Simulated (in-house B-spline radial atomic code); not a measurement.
# Ts⁹⁺: density, ELF and screening along the radius

Aim: the shell structure of Ts⁹⁺ in the radial density, the electron localisation function and the screened nuclear charge, under several settings.

Method: several methods, spin-polarised, as named in each step; spherical all-electron atom at the radial basis limit. Code: in-house B-spline radial atomic code version 1.

### 1 The system

* element: tennessine (Z = 117)
* charge: +9
* electrons: 108
* configuration: [Rn] 5f14 6d7 7s1
* nucleus: point (non-relativistic runs) or finite (X2C runs)

The outer shells:

[Rn] 5f14 6d7 7s1
```
[Rn] core
5f [↑↓][↑↓][↑↓][↑↓][↑↓][↑↓][↑↓]
6d [↑↓][↑↓][↑ ][↑ ][↑ ]
7s [↑ ]
```

Where spins are not typed, each open shell is filled with up spins first.

### 2 LDA (VWN5), non-rel., [Rn] 5f14 6d7 7s1

Settings of the run:

```ini
Z = 117
electrons = 108.0
configuration = [Rn] 5f14 6d7 7s1
hamiltonian = nr
method = lda,vwn
spin_polarised = True
```

The run is started by

```sh
$ python run_scf.py task.json out
```

One command runs all members of the session, one after another, from task.json.

Results of the run (chosen fields of its result record, rounded):

```text
{
  "status": "converged",
  "scf [iteration, energy, orbital gradient]": [
    [1, -45315.4903607, 1.51],
    [2, -45341.3891919, 1.39],
    [3, -45371.2001755, 0.217],
    [4, -45372.0146583, 0.0498],
    [5, -45372.043482, 0.0213],
    [6, -45372.0496139, 0.00669],
    [7, -45372.0502677, 0.000287],
    [8, -45372.0502687, 8.85e-06],
    [9, -45372.0502687, 1.24e-07]
  ],
  "energy [hartree]": {"total": -45372.0502687, "kinetic": 45362.7747793, "nuclear": -106918.804672, "coulomb": 16808.8640156, "xc": -624.884391718},
  "orbitals [hartree, bohr; first row names the columns]": [
    ["name", "occ", "eps", "<r>", "<r^2>", "<1/r>", "r_max", "density_at_nucleus", "spin_orbit_zeta"],
    ["1s up", 1.0, -6083.2628, 0.012908, 0.00022249, 116.39, 0.0085784, 504480.0, "-"],
    ["1s down", 1.0, -6083.2609, 0.012908, 0.00022249, 116.39, 0.0085784, 504480.0, "-"],
    ["2s up", 1.0, -1112.4965, 0.053561, 0.0033571, 27.876, 0.046122, 57816.0, "-"],
    ["2s down", 1.0, -1112.4859, 0.053561, 0.0033571, 27.876, 0.046122, 57816.0, "-"],
    ["2p up", 3.0, -1084.9673, 0.045038, 0.0024493, 27.941, 0.035582, "-", 181.9],
    ["2p down", 3.0, -1084.9583, 0.045038, 0.0024493, 27.941, 0.035582, "-", 181.9],
    ["3s up", 1.0, -308.17934, 0.13099, 0.019521, 11.209, 0.12289, 13971.0, "-"],
    ["3s down", 1.0, -308.17333, 0.13099, 0.019521, 11.209, 0.12288, 13971.0, "-"],
    ["3p up", 3.0, -293.9435, 0.12351, 0.017605, 11.191, 0.11456, "-", 43.168],
    ["3p down", 3.0, -293.93783, 0.12351, 0.017605, 11.191, 0.11456, "-", 43.169],
    ["3d up", 5.0, -267.2355, 0.10605, 0.013041, 11.172, 0.088399, "-", 7.5153],
    ["3d down", 5.0, -267.22819, 0.10605, 0.013041, 11.172, 0.0884, "-", 7.5152],
    ["4s up", 1.0, -92.940995, 0.26859, 0.081006, 5.3159, 0.26011, 4134.1, "-"],
    ["4s down", 1.0, -92.932807, 0.26858, 0.081001, 5.316, 0.26011, 4134.3, "-"],
    ["4p up", 3.0, -85.82362, 0.26509, 0.079459, 5.2556, 0.25533, "-", 12.455],
    ["4p down", 3.0, -85.81518, 0.26509, 0.079454, 5.2557, 0.25533, "-", 12.455],
    ["4d up", 5.0, -72.39488, 0.25556, 0.07474, 5.1401, 0.2411, "-", 2.0407],
    ["4d down", 5.0, -72.385567, 0.25556, 0.074735, 5.1402, 0.2411, "-", 2.0407],
    ["5s up", 1.0, -27.559984, 0.51747, 0.29857, 2.6697, 0.50306, 1264.3, "-"],
    ["5s down", 1.0, -27.544035, 0.5174, 0.29846, 2.6698, 0.50309, 1264.2, "-"],
    ["5p up", 3.0, -24.359022, 0.5272, 0.31109, 2.5928, 0.50896, "-", 3.6647],
    ["5p down", 3.0, -24.342504, 0.52708, 0.31092, 2.5931, 0.50899, "-", 3.665],
    ["4f up", 7.0, -53.413513, 0.2336, 0.062517, 4.9752, 0.19609, "-", 0.49982],
    ["4f down", 7.0, -53.404827, 0.2336, 0.062512, 4.9753, 0.19609, "-", 0.49986],
    ["5d up", 5.0, -18.487207, 0.54933, 0.34063, 2.4307, 0.5205, "-", 0.54563],
    ["5d down", 5.0, -18.46881, 0.54906, 0.34023, 2.4316, 0.52051, "-", 0.54596],
    ["6s up", 1.0, -8.7748528, 1.021, 1.1545, 1.2923, 0.97674, 327.26, "-"],
    ["6s down", 1.0, -8.6946985, 1.0188, 1.1497, 1.2963, 0.97487, 329.92, "-"],
    ["6p up", 3.0, -7.5813693, 1.0775, 1.2887, 1.2166, 1.0213, "-", 0.88388],
    ["6p down", 3.0, -7.4967429, 1.0751, 1.2833, 1.2204, 1.0191, "-", 0.89123],
    ["5f up", 7.0, -10.805139, 0.60034, 0.41378, 2.1402, 0.54043, "-", 0.10668],
    ["5f down", 7.0, -10.78149, 0.59936, 0.41227, 2.1431, 0.54032, "-", 0.10697],
    ["6d up", 5.0, -5.551749, 1.2254, 1.6746, 1.0551, 1.1366, "-", 0.10984],
    ["6d down", 2.0, -5.4597579, 1.2232, 1.6694, 1.0578, 1.134, "-", 0.11065],
    ["7s up", 1.0, -3.8934202, 1.9294, 4.101, 0.66903, 1.8891, 94.595, "-"]
  ],
  "sum_r [bohr^k]": {"-1": 913.8359, "1": 47.50882, "2": 40.04106},
  "density_at_nucleus [bohr^-3]": 1164080.0,
  "spin_density_at_nucleus [bohr^-3]": 91.51386,
  "mass_velocity [hartree]": -16421.42,
  "darwin [hartree]": 11392.5,
  "radius_at_0.001 [bohr]": 3.028,
  "radius_enclosing_fraction [bohr]": {"0.5": 0.2911, "0.9": 1.036, "0.99": 1.881},
  "slater [hartree]": {
    "F0(6d up,6d up)": 0.73275,
    "F2(6d up,6d up)": 0.40219,
    "F4(6d up,6d up)": 0.27778,
    "F0(6d up,6d down)": 0.7334,
    "F2(6d up,6d down)": 0.40237,
    "F4(6d up,6d down)": 0.27786,
    "F0(6d up,7s up)": 0.5386,
    "G2(6d up,7s up)": 0.078751,
    "F0(6d down,6d down)": 0.73407,
    "F2(6d down,6d down)": 0.40255,
    "F4(6d down,6d down)": 0.27795,
    "F0(6d down,7s up)": 0.5388,
    "F0(7s up,7s up)": 0.46476
  }
}
```

Run time: 0.25 s. Hardware: 1 thread, shared host.

radius_at_0.001 is where the density falls to 0.001 electrons per bohr³.

The record's radial tables, every 2nd point:

```csv
r (bohr),4πr²n (1/bohr),ELF,screened charge r·V (e),reduced gradient s,4πr²(n↑−n↓)
0.00255,52.42,0.9978,114.7,0.4365,0.003995
0.00400,92.13,0.9944,113.4,0.4844,0.006661
0.00628,134.9,0.9772,111.6,0.5613,0.008342
0.00985,153.6,0.8467,108.8,0.6561,0.005562
0.0154,144.8,0.4115,105.0,0.5930,0.002005
0.0242,173.0,0.4563,99.45,0.2807,0.03030
0.0380,227.0,0.6942,91.89,0.3415,0.1384
0.0597,204.2,0.4128,82.14,0.3518,0.2840
0.0936,233.6,0.6247,70.13,0.2462,0.1426
0.147,180.9,0.3903,56.58,0.3229,0.1851
0.230,183.4,0.6957,42.63,0.2915,0.3896
0.361,79.80,0.2518,30.25,0.3254,0.6048
0.567,78.36,0.6903,19.54,0.3849,0.2898
0.890,29.39,0.3971,12.94,0.4124,2.423
1.40,11.78,0.5966,9.737,0.8363,2.951
2.19,1.285,0.2016,9.054,2.118,0.8908
3.44,0.02958,0.1760,9.001,11.14,0.02864
5.39,0.00001,0.002454,9.000,221.8,0.00001
```

### 3 Hartree-Fock, X2C, [Xe] 4f14 5d10 5f14 6s2 6p5 6d6 7s2 7f1

Settings of the run:

```ini
Z = 117
electrons = 108.0
configuration = [Xe] 4f14 5d10 5f14 6s2 6p5 6d6 7s2 7f1
hamiltonian = x2c
method = hf
spin_polarised = True
nucleus = fermi
rms_radius = 6.128898200322215
mass_number = 294
atomic_mass = 294.21084
speed_of_light = 137.035999084
```

From the record:

```text
{
  "status": "converged",
  "scf [iteration, energy, orbital gradient]": [
    [1, -52968.8054919, 3.86],
    [2, -52997.6950136, 0.541],
    [3, -53001.508785, 0.164],
    [4, -53001.7983527, 0.0671],
    [5, -53001.8337393, 0.0149],
    [6, -53001.8365667, 0.00533],
    [7, -53001.8369034, 0.000338],
    [8, -53001.8369041, 6.62e-05],
    [9, -53001.8369042, 3.25e-06],
    [10, -53001.8369042, 2.26e-07]
  ],
  "energy [hartree]": {"total": -53001.8369042, "kinetic": 79818.1628536, "nuclear": -150172.824541, "coulomb": 18116.8917062, "exact_exchange": -764.066923364},
  "orbitals [hartree, bohr; first row names the columns]": [
    ["name", "occ", "eps", "<r>"],
    ["1s up", 1.0, -7985.3283, 0.0078858],
    ["1s down", 1.0, -7985.3188, 0.0078858],
    ["2s up", 1.0, -1674.4409, 0.036391],
    ["2s down", 1.0, -1674.4124, 0.03639],
    ["2p up", 3.0, -1241.8906, 0.037832],
    ["2p down", 3.0, -1241.8521, 0.037832],
    ["3s up", 1.0, -462.33526, 0.098206],
    ["3s down", 1.0, -462.31607, 0.098206],
    ["3p up", 3.0, -346.78428, 0.10831],
    ["3p down", 3.0, -346.76202, 0.10831],
    ["3d up", 5.0, -273.05861, 0.10246],
    ["3d down", 5.0, -273.03021, 0.10246],
    ["4s up", 1.0, -141.46282, 0.21127],
    ["4s down", 1.0, -141.41905, 0.21129],
    ["4p up", 3.0, -103.69508, 0.23812],
    ["4p down", 3.0, -103.6557, 0.23815],
    ["4d up", 5.0, -75.783654, 0.24918],
    ["4d down", 5.0, -75.739842, 0.24922],
    ["5s up", 1.0, -43.413028, 0.41703],
    ["5s down", 1.0, -43.313139, 0.41732],
    ["5p up", 3.0, -30.592504, 0.48125],
    ["5p down", 3.0, -30.49863, 0.48222],
    ["4f up", 7.0, -52.365404, 0.23581],
    ["4f down", 7.0, -52.342178, 0.23578],
    ["5d up", 5.0, -20.16686, 0.54357],
    ["5d down", 5.0, -20.076658, 0.54355],
    ["5f up", 7.0, -10.972039, 0.62247],
    ["5f down", 7.0, -10.892509, 0.61738],
    ["6s up", 1.0, -13.537642, 0.82515],
    ["6s down", 1.0, -13.145173, 0.8135],
    ["6p up", 3.0, -9.5769516, 0.99153],
    ["6p down", 2.0, -9.0956454, 0.98313],
    ["6d up", 5.0, -6.1842255, 1.205],
    ["6d down", 1.0, -5.8744407, 1.222],
    ["7s up", 1.0, -5.2589405, 1.5671],
    ["7s down", 1.0, -5.0694904, 1.6059],
    ["7f up", 1.0, -2.0465314, 3.1671]
  ],
  "sum_r [bohr^k]": {"-1": 1413.593, "1": 47.83688, "2": 47.21079}
}
```

Wall time 0.7 s (1 thread, shared host).

The record's radial tables, every 4th point:

```csv
r (bohr),4πr²n (1/bohr),ELF,screened charge r·V (e),reduced gradient s,4πr²(n↑−n↓)
0.00289,228.2,0.9938,113.6,0.8260,0.002075
0.00743,177.5,0.6188,109.5,0.8638,0.02544
0.0191,214.1,0.6106,100.9,0.2890,0.1059
0.0490,192.6,0.3364,85.03,0.3833,0.3818
0.126,181.7,0.3824,60.06,0.3847,0.03701
0.323,91.44,0.3048,32.54,0.4388,0.4901
0.829,33.92,0.4340,13.79,0.5013,3.454
2.13,1.344,0.05953,9.349,2.178,0.3078
5.46,0.02648,0.001496,9.001,9.413,0.02648
```

(Part 1 of 2 ends here.)
